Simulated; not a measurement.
**Ge2Mo: a trial structure relaxed**

The task: take a trial cell of Ge2Mo to zero force and stress.

Method: DFT PBE, scalar-relativistic, plane waves, PAW.

2 further runs of the same task are left out: 1 that didn't finish, 1 set aside as unsound or not needed.

### 1 The structure to begin with

Symmetry: P-43m, No. 215, cubic system. Conventional cell: a = 4.836 Å, b = 4.836 Å, c = 4.836 Å, α = 90.00°, β = 90.00°, γ = 90.00°. Around Ge (site symmetry 3m) lie 2 Mo at 1.98 to 2.21 Å. Around Mo (site symmetry -43m) lie 4 Ge at 2.21 Å. Around Mo (site symmetry -43m) lie 4 Ge at 1.98 Å.

Coordinates:

```xyz
6
Lattice="4.8364 0.0000 0.0000 0.0000 4.8364 0.0000 0.0000 0.0000 4.8364" Properties=species:S:1:pos:R:3 pbc="T T T"
Ge    3.6943    3.6943    3.6943
Ge    1.1421    1.1421    3.6943
Ge    1.1421    3.6943    1.1421
Ge    3.6943    1.1421    1.1421
Mo    2.4182    2.4182    2.4182
Mo    0.0000    0.0000    0.0000
```

A structure generator made this guess: random cell by space group and Wyckoff sites (P-43m, No. 215). The dimensions are guesses.

### 2 The guess as it stands, on a coarse mesh

Contents of input.yaml:

```yaml
crystal:
  lattice:
    - [4.83635202, 0.0, 0.0]
    - [0.0, 4.83635202, 0.0]
    - [0.0, 0.0, 4.83635202]
  atoms:
    - { symbol: Ge, position: [0.76385967, 0.76385967, 0.76385967] }
    - { symbol: Ge, position: [0.23614033, 0.23614033, 0.76385967] }
    - { symbol: Ge, position: [0.23614033, 0.76385967, 0.23614033] }
    - { symbol: Ge, position: [0.76385967, 0.23614033, 0.23614033] }
    - { symbol: Mo, position: [0.5, 0.5, 0.5] }
    - { symbol: Mo, position: [0.0, 0.0, 0.0] }
basis:
  ecutwfc: 420
kpoints:
  mp_grid: { grid: [4, 4, 4] }
hamiltonian:
  xc: pbe
scf:
  occupations: { method: gaussian, width: 0.1 }
  lower_state_search: "off"
output:
  forces: true
  stress: true
  eigenvalues: true
```

Run with:

```
$ dft run input.yaml --threads 1 --pin off --max-ram 2560MiB --backend cpu --events-out ev --progress --plain --runs-dir out
```

What it wrote, shortened:

```text
Warning: RAYON_NUM_THREADS=1 ignored (pool sized by the plan → 1); use --threads N
[...]
Pseudopotentials: kind: paw
Pseudopotential: Ge, paw, valence charge 14, recommended cutoff 420 eV (normal), Ge.paw
Pseudopotential: Mo, paw, valence charge 14, recommended cutoff 420 eV (normal), Mo.paw
Functional definition: PBE
[...]
Crystal: 6 atoms, lattice volume = 113.124 Å³
Basis set: ecut = 420 eV, 2205 PW (Γ), exchange–correlation on 72×72×72 points (8 copies of the dense FFT grid, shifted against one another)
Bands: 51, of which v1, the nominal top of the filled ones, is band 42 counted from 1 (41 counted from 0)
Symmetry: 24 space group operations
Space group: P-43m (ITA 215), of the structure as read, at distance tolerance 4.8e-5 Å
k-points: 10 of 64 (time reversal used)
[...]
SCF iter   1: F=—  HF=-27076.442982 eV  |F-HF|=—  |Δ(HF+E_count)|=         —  Δρ=1.37e-2  dr2=5.23e-1  ethr=1.77e-3  ⟨swp⟩=6.6  Hψ=1780  notcnv=0  defer=2
[...]
SCF iter   7: F=-27076.402348 eV  HF=-27076.402348 eV  |F-HF|=2.75e-9  |Δ(HF+E_count)|=   4.22e-8  Δρ=2.66e-6  dr2=5.77e-9  ethr=1.19e-10  ⟨swp⟩=7.0  Hψ=1768  notcnv=0
[...]
SCF converged after 7 iterations
Free energy (F): -27076.402348 eV
[...]
E sigma→0 (E₀):  -27076.395738 eV
Entropy (-TS):   -0.013220 eV (-2.203 meV/atom)
Fermi energy:    12.168386 eV
[...]
--- Forces (eV/Å), atoms counted from 1 ---
  atom   1  Ge    -4.81873533    -4.81873533    -4.81873533
  atom   2  Ge     4.81873533     4.81873533    -4.81873533
  atom   3  Ge     4.81873533    -4.81873533     4.81873533
  atom   4  Ge    -4.81873533     4.81873533     4.81873533
  atom   5  Mo    -0.00000000    -0.00000000    -0.00000000
  atom   6  Mo     0.00000000     0.00000000    -0.00000000
[...]
--- Stress (GPa, compression-positive) ---
       65.239492       0.000000      -0.000000
       -0.000000      65.239492       0.000000
       -0.000000       0.000000      65.239492
  P = ⅓ Tr σ = 65.2395 GPa (652.395 kbar)
--- Band table (eV; the first three rows and the last of 10) ---
[...]
```

Wall time 3.2 s (1 thread of Intel Xeon at 2.80GHz (Skylake/Cascade Lake), shared host); peak memory 0.41 GiB.

Read-out: pressure 65.2 GPa, largest force 8.35 eV/Å, gap on this mesh none (metal). A guess like this is first relaxed loosely on the coarse mesh.

### 3 A loose first relaxation

input.yaml: that of step 2 with these lines changed.

```diff
@@ -25 +25,6 @@
   eigenvalues: true
+relax:
+  adjacent_minimum: "off"
+  f_tol: 0.04
+  max_steps: 70
+  cell: { stress_tol: 0.4 }
```

Run with:

```
$ dft run input.yaml --threads 1 --pin off --max-ram 2560MiB --backend cpu --events-out ev --progress --plain --runs-dir out
```

What it wrote:

```text
Warning: RAYON_NUM_THREADS=1 ignored (pool sized by the plan → 1); use --threads N
Engine: dft, x86_64-unknown-linux-gnu
[... 4 set-up lines as earlier in the session ...]
  parameter kappa = 0.804
  parameter beta = 0.06672455060314922
  exchange = pbe_x(kappa = kappa, mu = beta*pi^2/3)
  correlation = pbe_c(beta = beta)
Crystal: 6 atoms, lattice volume = 113.124 Å³
Basis set: ecut = 420 eV, 2205 PW (Γ), exchange–correlation on 72×72×72 points (8 copies of the dense FFT grid, shifted against one another)
Bands: 51, of which v1, the nominal top of the filled ones, is band 42 counted from 1 (41 counted from 0)
[... 2 set-up lines as earlier in the session ...]
k-points: 10 of 64 (time reversal used)
Non-local potential: Ge, projectors of the file, l = 0: 2, l = 1: 2, l = 2: 3, l = 3: 1
Non-local potential: Mo, projectors of the file, l = 0: 3, l = 1: 2, l = 2: 2, l = 3: 1
PAW form: soft (Blöchl's): semilocal exchange-correlation on the pseudo side does not see the compensation charge
PAW one-centre angular grid: Ge, 590 points (default); XC on 64 Gauss nodes
PAW one-centre angular grid: Mo, 590 points (default); XC on 64 Gauss nodes
Initial density: superposition of atomic densities (neutral atoms: chi_scale 0, normalization atom), corrected by the library's trained network
Initial wavefunctions: pseudopotential atomic-orbital guess
Functional: x = pbe(κ = 0.804, μ = 0.2195149727645171), c = pbe(β = 0.06672455060314922)
SCF iter   1: F=—  HF=-27076.442982 eV  |F-HF|=—  |Δ(HF+E_count)|=         —  Δρ=1.37e-2  dr2=5.23e-1  ethr=1.77e-3  ⟨swp⟩=6.6  Hψ=1780  notcnv=0  defer=2
preconditioner: auto → Resta (q_TF=auto, 2.596 Å⁻¹)  ε∞=3.3  [insulator: Δε(μ)=0.262 eV  Ē_g=18.858 eV  σ=0.100 eV  W_gap=0.84  n_scr=26 (ndim 8)  ℏωp=28.8 eV  f_vac=0.000  D(μ)=3.05/eV (n_scr^D=18)  ε∞_Penn≈3.3]
SCF iter   2: F=—  HF=-27076.413641 eV  |F-HF|=—  |Δ(HF+E_count)|=   2.93e-2  Δρ=6.82e-3  dr2=1.30e-1  ethr=6.23e-4  ⟨swp⟩=1.0  Hψ=590  notcnv=0  defer=5
SCF iter   3: F=—  HF=-27076.402460 eV  |F-HF|=—  |Δ(HF+E_count)|=   1.12e-2  Δρ=6.55e-4  dr2=4.74e-4  ethr=1.55e-4  ⟨swp⟩=2.0  Hψ=566  notcnv=0  defer=5
SCF iter   4: F=—  HF=-27076.402310 eV  |F-HF|=—  |Δ(HF+E_count)|=   1.50e-4  Δρ=3.20e-4  dr2=1.08e-4  ethr=5.64e-7  ⟨swp⟩=2.0  Hψ=818  notcnv=0  defer=5
SCF iter   5: F=—  HF=-27076.402310 eV  |F-HF|=—  |Δ(HF+E_count)|=   2.46e-7  Δρ=8.26e-5  dr2=6.30e-6  ethr=1.29e-7  ⟨swp⟩=2.0  Hψ=819  notcnv=0  defer=5
SCF iter   6: F=—  HF=-27076.402348 eV  |F-HF|=—  |Δ(HF+E_count)|=   3.85e-5  Δρ=1.30e-5  dr2=1.92e-7  ethr=7.50e-9  ⟨swp⟩=2.0  Hψ=623  notcnv=0  defer=9
SCF iter   7: F=-27076.402348 eV  HF=-27076.402348 eV  |F-HF|=2.74e-9  |Δ(HF+E_count)|=   4.21e-8  Δρ=2.66e-6  dr2=5.79e-9  ethr=1.19e-10  ⟨swp⟩=9.3  Hψ=1950  notcnv=0
SCF 1 converged in 7 iterations: F = -27076.402348 eV  dr2 = 5.79e-9
relax step   1: F+E_penalty+E_count = -27076.40234838 eV  Δ(F+E_penalty+E_count) = +0.000e0 eV  max|allowed force component| = 4.819e0 eV/Å  Δτ_max = 0.0000 Å  P = +65.239 GPa  Ω = 113.124 Å³  (7 SCF iters, dr2 threshold 1.00e-7 eV, accepted)
Crystal: 6 atoms, lattice volume = 130.621 Å³
Basis set: ecut = 420 eV, 2517 PW (Γ), exchange–correlation on 72×72×72 points (8 copies of the dense FFT grid, shifted against one another)
Initial density: handed on by an earlier stage of this run
Initial wavefunctions: those handed on with the density
SCF iter   1: F=—  HF=-27084.559257 eV  |F-HF|=—  |Δ(HF+E_count)|=         —  Δρ=5.87e-2  dr2=1.51e1  ethr=3.10e-3  ⟨swp⟩=8.2  Hψ=2093  notcnv=0  defer=1
preconditioner: auto → Kerker (q_TF=auto, 2.535 Å⁻¹)  [metal: Δε(μ)=0.079 eV  Ē_g=18.505 eV  σ=0.100 eV  W_gap=0.42  n_scr=32 (ndim 8)  ℏωp=26.8 eV  f_vac=0.000  D(μ)=6.70/eV (n_scr^D=80)]
SCF iter   2: F=—  HF=-27083.553392 eV  |F-HF|=—  |Δ(HF+E_count)|=    1.01e0  Δρ=3.32e-2  dr2=4.99e0  ethr=3.10e-3  ⟨swp⟩=2.1  Hψ=654  notcnv=0  defer=27
SCF iter   3: F=—  HF=-27083.050770 eV  |F-HF|=—  |Δ(HF+E_count)|=   5.03e-1  Δρ=3.17e-3  dr2=1.47e-2  ethr=3.10e-3  ⟨swp⟩=2.3  Hψ=699  notcnv=0  defer=28
SCF iter   4: F=—  HF=-27083.049089 eV  |F-HF|=—  |Δ(HF+E_count)|=   1.68e-3  Δρ=9.14e-4  dr2=2.18e-3  ethr=1.74e-5  ⟨swp⟩=2.1  Hψ=978  notcnv=0  defer=27
SCF iter   5: F=—  HF=-27083.048993 eV  |F-HF|=—  |Δ(HF+E_count)|=   9.59e-5  Δρ=4.09e-4  dr2=2.12e-4  ethr=2.59e-6  ⟨swp⟩=2.0  Hψ=822  notcnv=0  defer=27
SCF iter   6: F=—  HF=-27083.049063 eV  |F-HF|=—  |Δ(HF+E_count)|=   6.94e-5  Δρ=1.98e-4  dr2=7.30e-5  ethr=2.53e-7  ⟨swp⟩=2.0  Hψ=810  notcnv=0  defer=27
SCF iter   7: F=—  HF=-27083.049056 eV  |F-HF|=—  |Δ(HF+E_count)|=   6.65e-6  Δρ=5.29e-5  dr2=3.63e-6  ethr=8.69e-8  ⟨swp⟩=2.0  Hψ=821  notcnv=0  defer=27
SCF iter   8: F=-27083.049058 eV  HF=-27083.049058 eV  |F-HF|=5.36e-8  |Δ(HF+E_count)|=   2.14e-6  Δρ=1.12e-5  dr2=1.88e-7  ethr=7.14e-10  ⟨swp⟩=11.2  Hψ=2278  notcnv=0
SCF 2 converged in 8 iterations: F = -27083.049058 eV  dr2 = 1.88e-7
relax step   2: F+E_penalty+E_count = -27083.04905836 eV  Δ(F+E_penalty+E_count) = -6.647e0 eV  max|allowed force component| = 4.547e-2 eV/Å  Δτ_max = 0.1176 Å  P = +29.260 GPa  Ω = 130.621 Å³  energy of the carried Pulay correction = -5.100e-3 eV  (8 SCF iters, dr2 threshold 6.00e-7 eV, accepted)
Crystal: 6 atoms, lattice volume = 149.400 Å³
Basis set: ecut = 420 eV, 2945 PW (Γ), exchange–correlation on 72×72×72 points (8 copies of the dense FFT grid, shifted against one another)
iter 1 solved again at ethr=7.75e-4 eV; its pass at ethr=3.10e-3 eV (dr2=6.51e-1 eV) is discarded
SCF iter   1: F=—  HF=-27085.355560 eV  |F-HF|=—  |Δ(HF+E_count)|=         —  Δρ=1.33e-2  dr2=6.53e-1  ethr=7.75e-4  ⟨swp⟩=1.0  Hψ=2466  notcnv=0
preconditioner: auto → Kerker (q_TF=auto, 2.479 Å⁻¹)  [metal: Δε(μ)=0.061 eV  Ē_g=17.970 eV  σ=0.100 eV  W_gap=0.32  n_scr=32 (ndim 8)  ℏωp=25.1 eV  f_vac=0.000  D(μ)=4.77/eV (n_scr^D=32)]
SCF iter   2: F=—  HF=-27085.286942 eV  |F-HF|=—  |Δ(HF+E_count)|=   6.86e-2  Δρ=7.34e-3  dr2=2.07e-1  ethr=7.75e-4  ⟨swp⟩=1.6  Hψ=524  notcnv=0
SCF iter   3: F=—  HF=-27085.255114 eV  |F-HF|=—  |Δ(HF+E_count)|=   3.18e-2  Δρ=1.35e-3  dr2=3.90e-3  ethr=2.47e-4  ⟨swp⟩=2.0  Hψ=664  notcnv=0
SCF iter   4: F=—  HF=-27085.254963 eV  |F-HF|=—  |Δ(HF+E_count)|=   1.50e-4  Δρ=7.00e-4  dr2=9.63e-4  ethr=4.64e-6  ⟨swp⟩=2.0  Hψ=831  notcnv=0
SCF iter   5: F=—  HF=-27085.254706 eV  |F-HF|=—  |Δ(HF+E_count)|=   2.58e-4  Δρ=2.60e-4  dr2=1.17e-4  ethr=1.15e-6  ⟨swp⟩=2.1  Hψ=874  notcnv=0
SCF iter   6: F=—  HF=-27085.254992 eV  |F-HF|=—  |Δ(HF+E_count)|=   2.87e-4  Δρ=6.84e-5  dr2=1.05e-5  ethr=1.39e-7  ⟨swp⟩=2.0  Hψ=652  notcnv=0
SCF iter   7: F=-27085.254993 eV  HF=-27085.254993 eV  |F-HF|=1.14e-7  |Δ(HF+E_count)|=   1.03e-6  Δρ=9.19e-6  dr2=9.29e-8  ethr=7.14e-10  ⟨swp⟩=4.7  Hψ=2505  notcnv=0
SCF 3 converged in 7 iterations: F = -27085.254993 eV  dr2 = 9.29e-8
relax step   3: F+E_penalty+E_count = -27085.25499342 eV  Δ(F+E_penalty+E_count) = -2.206e0 eV  max|allowed force component| = 6.562e-4 eV/Å  Δτ_max = 0.0015 Å  P = +10.160 GPa  Ω = 149.400 Å³  energy of the carried Pulay correction = -9.824e-3 eV  (7 SCF iters, dr2 threshold 6.00e-7 eV, accepted)
[... 12 lines left out ...]
relax step   4: F+E_penalty+E_count = -27085.65957058 eV  Δ(F+E_penalty+E_count) = -4.046e-1 eV  max|allowed force component| = 4.241e-5 eV/Å  Δτ_max = 0.0000 Å  P = -3.069 GPa  Ω = 170.771 Å³  energy of the carried Pulay correction = -1.446e-2 eV  (7 SCF iters, dr2 threshold 6.00e-7 eV, accepted)
[... 11 lines left out ...]
relax step   5: F+E_penalty+E_count = -27085.71698535 eV  Δ(F+E_penalty+E_count) = -5.741e-2 eV  max|allowed force component| = 2.271e-5 eV/Å  Δτ_max = 0.0000 Å  P = -0.178 GPa  Ω = 165.286 Å³  energy of the carried Pulay correction = -1.333e-2 eV  (6 SCF iters, dr2 threshold 6.00e-7 eV, accepted)
[... 13 lines left out ...]
relax step   6: F+E_penalty+E_count = -27085.87967318 eV  Δ(F+E_penalty+E_count) = -1.627e-1 eV  max|allowed force component| = 2.318e-5 eV/Å  Δτ_max = 0.0000 Å  P = +1.653 GPa  Ω = 165.286 Å³  stress off target by 1.65e0 GPa  SCF on the basis re-selected at this cell (its energy is not comparable with the rows above)  (8 SCF iters)
[... 12 lines left out ...]
relax step   7: F+E_penalty+E_count = -27085.89818486 eV  Δ(F+E_penalty+E_count) = -1.851e-2 eV  max|allowed force component| = 7.723e-6 eV/Å  Δτ_max = 0.0000 Å  P = +0.362 GPa  Ω = 168.335 Å³  energy of the carried Pulay correction = -4.689e-4 eV  (6 SCF iters, dr2 threshold 6.00e-7 eV, accepted)
iter 1 solved again at ethr=3.82e-7 eV; its pass at ethr=3.10e-3 eV (dr2=3.21e-4 eV) is discarded
SCF iter   1: F=—  HF=-27085.882603 eV  |F-HF|=—  |Δ(HF+E_count)|=         —  Δρ=7.41e-4  dr2=3.35e-5  ethr=3.82e-7  ⟨swp⟩=3.0  Hψ=2827  notcnv=0
preconditioner: auto → Resta (q_TF=auto, 2.430 Å⁻¹)  ε∞=8.9  [insulator: Δε(μ)=0.106 eV  Ē_g=5.393 eV  σ=0.100 eV  W_gap=0.55  n_scr=32 (ndim 8)  ℏωp=15.1 eV  f_vac=0.000  D(μ)=5.68/eV (n_scr^D=32)  ε∞_Penn≈8.9]
SCF iter   2: F=—  HF=-27085.894743 eV  |F-HF|=—  |Δ(HF+E_count)|=   1.21e-2  Δρ=3.74e-4  dr2=5.85e-6  ethr=3.98e-8  ⟨swp⟩=2.0  Hψ=654  notcnv=0
SCF iter   3: F=—  HF=-27085.898201 eV  |F-HF|=—  |Δ(HF+E_count)|=   3.46e-3  Δρ=1.27e-4  dr2=1.65e-6  ethr=6.96e-9  ⟨swp⟩=2.0  Hψ=653  notcnv=0
SCF iter   4: F=—  HF=-27085.898633 eV  |F-HF|=—  |Δ(HF+E_count)|=   4.32e-4  Δρ=5.23e-6  dr2=9.88e-8  ethr=1.97e-9  ⟨swp⟩=2.0  Hψ=650  notcnv=0
SCF iter   5: F=—  HF=-27085.898633 eV  |F-HF|=—  |Δ(HF+E_count)|=   1.35e-7  Δρ=2.80e-6  dr2=1.97e-8  ethr=1.18e-10  ⟨swp⟩=2.0  Hψ=845  notcnv=0
SCF iter   6: F=—  HF=-27085.898633 eV  |F-HF|=—  |Δ(HF+E_count)|=   5.04e-9  Δρ=1.03e-6  dr2=3.85e-9  ethr=2.34e-11  ⟨swp⟩=2.0  Hψ=785  notcnv=0
SCF iter   7: F=-27085.898633 eV  HF=-27085.898633 eV  |F-HF|=3.64e-11  |Δ(HF+E_count)|=   1.30e-9  Δρ=1.59e-7  dr2=8.57e-11  ethr=4.57e-12  ⟨swp⟩=4.1  Hψ=1521  notcnv=0
SCF 8 converged in 7 iterations: F = -27085.898633 eV  dr2 = 8.57e-11
relax step   8: F+E_penalty+E_count = -27085.89863270 eV  Δ(F+E_penalty+E_count) = -4.478e-4 eV  max|allowed force component| = 8.164e-6 eV/Å  Δτ_max = 0.0000 Å  P = +0.355 GPa  Ω = 168.335 Å³  stress off target by 3.55e-1 GPa  SCF on the basis re-selected at this cell (its energy is not comparable with the rows above)  (7 SCF iters)
basis re-selected at this cell: Δ(F+E_penalty+E_count) = -4.478e-4 eV, ΔP = -0.007 GPa vs the last step (what re-selecting the basis moved, of the pressure what is left beyond the Pulay correction that the steps carried, after the strain that the cell walked since its last selection, with what the two solves' SCF thresholds leave and, on support functions, any second-order correction that the steps lacked; it is no measure of the basis error at this ecutwfc). This SCF's stress stands 3.55e-1 GPa from its target on what of the cell is left free (relax.cell.stress_tol is 4.00e-1 GPa) and its largest allowed force component is 8.16e-6 eV/Å (relax.f_tol is 4.00e-2 eV/Å): within both
SCF converged after 7 iterations
Free energy (F): -27085.898633 eV
Harris-Foulkes:  -27085.898633 eV  (|F-HF|=3.64e-11)
Internal energy: -27085.870255 eV  (E = F + TS)
E sigma→0 (E₀):  -27085.884444 eV
Entropy (-TS):   -0.028378 eV (-4.730 meV/atom)
Fermi energy:    6.971457 eV
--- Per-component energies (eV) ---
  E_band       = -1131.922195
  E_kinetic    = 1320.595837
  E_local      = -13540.033072  (includes V_loc(G=0)·N_el)
  E_nonlocal   = 1955.586686
  E_hartree    = 5679.750981
  E_xc         = -662.230280
  E_vxc        = -706.184025  (∫ρ·V_xc dr)
  E_paw        = -14472.403758  (= ΣΔE_a)
  E_vpaw       = -1521.390222  (= ΣTr[D̂ρ^β])
  E_aug_tail   = 0.001182  (compensation charges beyond the density's cutoff)
  E_ewald      = -7367.137831
  E_smearing   = -0.028378  (= −TS)
  E_closure    = -0.000000  (closes the sum)
  Σ components = -27085.898633   (vs F -27085.898633, Δ=0.00e0)
--- Forces (eV/Å), atoms counted from 1 ---
  atom   1  Ge    -0.00000816    -0.00000816    -0.00000816
  atom   2  Ge     0.00000816     0.00000816    -0.00000816
  atom   3  Ge     0.00000816    -0.00000816     0.00000816
  atom   4  Ge    -0.00000816     0.00000816     0.00000816
  atom   5  Mo     0.00000000     0.00000000     0.00000000
  atom   6  Mo    -0.00000000    -0.00000000    -0.00000000
  max |Σ_I F_I| component: 3.47e-18 eV/Å
--- Stress (GPa, compression-positive) ---
        0.355292       0.000000       0.000000
        0.000000       0.355292      -0.000000
        0.000000      -0.000000       0.355292
  P = ⅓ Tr σ = 0.3553 GPa (3.553 kbar)
--- Band table (eV; the first three rows and the last of 10) ---
  k-point 0: bands = ["-53.2815", "-53.2803", "-27.4772", "-27.4772", "-27.4772", "-27.4566", "-27.4566", "-27.4566", "-17.3119", "-17.3119", "-17.3097", "-17.3097", "-17.3097", "-17.3040", "-17.3040", "-17.3040", "-17.1747", "-17.1747", "-17.1743", "-17.1743", "-17.1743", "-17.1702", "-17.1646", "-17.1646", "-17.1646", "-17.1395", "-17.1395", "-17.1395", "-2.2360", "-0.1980", "-0.1980", "-0.1980", "3.9278", "3.9278", "4.2995", "5.0915", "5.0915", "5.0915", "6.7425", "6.7425", "7.0241", "7.0241", "7.0241", "8.2295", "8.2295", "8.2295", "8.3265", "8.3265", "8.3265", "9.8030", "9.8030"]
  k-point 1: bands = ["-53.2813", "-53.2804", "-27.4765", "-27.4765", "-27.4743", "-27.4597", "-27.4573", "-27.4573", "-17.3116", "-17.3108", "-17.3100", "-17.3090", "-17.3090", "-17.3052", "-17.3046", "-17.3046", "-17.1743", "-17.1742", "-17.1732", "-17.1719", "-17.1719", "-17.1661", "-17.1661", "-17.1652", "-17.1652", "-17.1441", "-17.1413", "-17.1413", "-2.0019", "-0.5893", "-0.2055", "-0.2055", "4.1803", "4.2344", "4.4424", "4.9244", "5.0891", "5.0891", "5.9667", "6.5355", "6.9168", "6.9168", "7.3807", "7.7218", "7.9517", "7.9517", "8.7868", "8.9982", "8.9982", "9.6968", "9.9933"]
  k-point 2: bands = ["-53.2809", "-53.2809", "-27.4756", "-27.4756", "-27.4671", "-27.4671", "-27.4582", "-27.4582", "-17.3107", "-17.3107", "-17.3082", "-17.3082", "-17.3080", "-17.3080", "-17.3054", "-17.3054", "-17.1742", "-17.1742", "-17.1697", "-17.1697", "-17.1676", "-17.1676", "-17.1674", "-17.1674", "-17.1553", "-17.1553", "-17.1433", "-17.1433", "-1.3681", "-1.3681", "-0.2129", "-0.2129", "4.5681", "4.5681", "4.9060", "4.9060", "5.0694", "5.0694", "5.4095", "5.4095", "7.1754", "7.1754", "7.3601", "7.3601", "7.5892", "7.5892", "9.3713", "9.3713", "10.2307", "10.2307", "10.7765"]
  k-point 9: bands = ["-53.2814", "-53.2803", "-27.4766", "-27.4766", "-27.4766", "-27.4575", "-27.4575", "-27.4575", "-17.3102", "-17.3102", "-17.3102", "-17.3082", "-17.3082", "-17.3082", "-17.3047", "-17.3047", "-17.1754", "-17.1754", "-17.1738", "-17.1738", "-17.1738", "-17.1666", "-17.1650", "-17.1650", "-17.1650", "-17.1404", "-17.1404", "-17.1404", "-0.7534", "-0.7161", "-0.7161", "-0.7161", "3.7050", "4.2857", "4.2857", "4.2857", "5.4160", "5.4160", "5.4160", "5.8715", "5.8715", "6.8269", "6.8269", "7.8582", "7.8582", "7.8582", "9.6864", "9.6864", "9.6864", "12.4856", "12.4856"]
--- Relaxed structure (6 steps of the walk, 6 accepted, 2 SCFs on fresh bases) ---
  F+E_penalty+E_count = -27085.89863270 eV   max|allowed force component| = 8.164e-6 eV/Å   (the final SCF, on the basis selected at the relaxed cell)
  cell:  # Å, volume = 168.3352 Å³
    - [5.521515889369107, 2.066362336165472e-33, -5.0395184172126655e-33]
    - [2.066362336165472e-33, 5.521515889369107, -1.0464221093903379e-32]
    - [-9.148168965238768e-33, -9.950639775400116e-33, 5.521515889369107]
  atoms:
    - { symbol: Ge, position: [0.7500000647194308, 0.7500000647194308, 0.7500000647194308] }
    - { symbol: Ge, position: [0.24999993528056916, 0.24999993528056916, 0.7500000647194308] }
    - { symbol: Ge, position: [0.24999993528056916, 0.7500000647194308, 0.24999993528056916] }
    - { symbol: Ge, position: [0.7500000647194308, 0.24999993528056916, 0.24999993528056916] }
    - { symbol: Mo, position: [0.49999999999999994, 0.49999999999999994, 0.49999999999999994] }
    - { symbol: Mo, position: [9.863744918006947e-19, 9.602131317564104e-19, 9.564841345506557e-19] }
```

Wall time 35 s (1 thread of Intel Xeon at 2.80GHz (Skylake/Cascade Lake), shared host); peak memory 0.48 GiB.

The steps of the relaxation:

```csv
step,energy from step 1 (eV/cell),largest force component (eV/Å),pressure (GPa),volume (Å³)
1,0.0000,4.8187,65.24,113.12
2,-6.6467,0.0455,29.26,130.62
3,-8.8526,0.0007,10.16,149.40
4,-9.2572,0.0000,-3.07,170.77
5,-9.3146,0.0000,-0.18,165.29
6,-9.4773,0.0000,1.65,165.29
7,-9.4958,0.0000,0.36,168.34
8,-9.4963,0.0000,0.36,168.34
```

Step 1 is the start. Steps 6, 8 each repeat the geometry before them on a plane-wave basis chosen anew, so the energy can jump there without any move.

|  | before | after | change |
| --- | --- | --- | --- |
| a (Å) | 4.836 | 5.522 | +14.2 % |
| b (Å) | 4.836 | 5.522 | +14.2 % |
| c (Å) | 4.836 | 5.522 | +14.2 % |
| volume (Å³/atom) | 18.85 | 28.06 | +48.8 % |
| shortest distance (Å) | 1.978 | 2.391 | +20.9 % |
| space group (0.01 Å) | P-43m | Pn-3m | changed |

(Continued in part 2 of 2.)
